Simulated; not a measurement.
SrMg on several prototypes, a ranking of structure types by relaxed energy

Computed with an electronic-structure code through its Python package.

Notebook, run cell by cell (the value of a cell's last expression is shown):

**Cell 1**
```python
import warnings

import dft as az
import numpy as np


def zincblende(A, B, a):
    return (
        az.Lattice.fcc(a)
        .space_group(216)
        .atom(A, [0, 0, 0])
        .atom(B, [0.25, 0.25, 0.25])
        .primitive()
    )
```

**Cell 2**
```python
def wurtzite(A, B, a):
    return (
        az.Lattice.from_parameters(a, a, 1.633 * a, alpha=90, beta=90, gamma=120)
        .space_group(186)
        .atom(A, [1 / 3, 2 / 3, 0])
        .atom(B, [1 / 3, 2 / 3, 0.375])
    )
```

**Cell 3**
```python
def cuau(first, second, a):
    return (
        az.Lattice.from_parameters(a, a, 1.35 * a, alpha=90, beta=90, gamma=90)
        .space_group(123)
        .atom(first, [0, 0, 0])
        .atom(second, [0.5, 0.5, 0.5])
    )
```

**Cell 4**
```python
def ground_state(name, crystal):
    calc = (
        crystal.calculation()
        .functional("pbe")
        .basis(500)
        .kpoints(spacing=0.3)
        .occupations("fermi_dirac", width=0.1)
        .stress()
        .band_table()
    )
    calc = calc.relax(force_tolerance=0.03, cell=True)
    return calc.run(threads=1)


def volume_per_atom(outcome):
    return abs(np.linalg.det(outcome.lattice.cell_ang)) / len(outcome.lattice.sites)


def pressure_gpa(outcome):
    return float(np.trace(outcome.report["stress_gpa"]) / 3)

warnings.simplefilter("ignore", az.DeckWarning)
```

**Cell 5**
```python
phases = {}
phases["zincblende"] = zincblende("Sr", "Mg", 7.48)
phases["wurtzite"] = wurtzite("Sr", "Mg", 5.29)
phases["CuAu"] = cuau("Sr", "Mg", 3.99)
```

**Cell 6**
```python
done = {name: ground_state(name, crystal) for name, crystal in phases.items()}
```

**Cell 7**
```python
energy = {name: o.report["energy_sigma0_ev"] / len(o.lattice.sites) for name, o in done.items()}
lowest = min(energy.values())
rows = [(name, len(o.lattice.sites), 1000 * (energy[name] - lowest), volume_per_atom(o), pressure_gpa(o)) for name, o in done.items()]
rows.sort(key=lambda row: row[2])
print("     phase       atoms  dE (meV/atom)  V (A^3/atom)     P (GPa)")
for row in rows:
    print(f"{str(row[0]):>10}  {row[1]:10d}  {row[2]:13.1f}  {row[3]:12.3f}  {row[4]:10.2f}")
print("lowest in energy:", rows[0][0])
```
Output:
```text
     phase       atoms  dE (meV/atom)  V (A^3/atom)     P (GPa)
      CuAu           2            0.0        36.685        0.00
  wurtzite           4          550.9        55.164       -0.00
zincblende           2          748.2        61.358       -0.00
lowest in energy: CuAu
```

By space group at the end of each run: P4/mmm (+0 meV an atom, 36.7 Å³), P6_3/mmc (+551 meV an atom, 55.2 Å³) and F-43m (+748 meV an atom, 61.4 Å³).

Notes:
- For the metals among these phases the mesh is modest: differences between phases can be off by up to 40 meV an atom.
- Pressure is positive in compression.
- The cells are built on prototypes, so most aren't the phase found in nature. Rows bear the name of their start, and a relaxation keeps or raises the symmetry. Differences under about 40 meV an atom lie within the error of mesh and functional.
- Hardware and time: 2.1 min on 1 thread of Arm Neoverse V1, on a shared host, peak memory 0.52 GiB.

(Lines on the test bed's own set-up are left out of the output.)
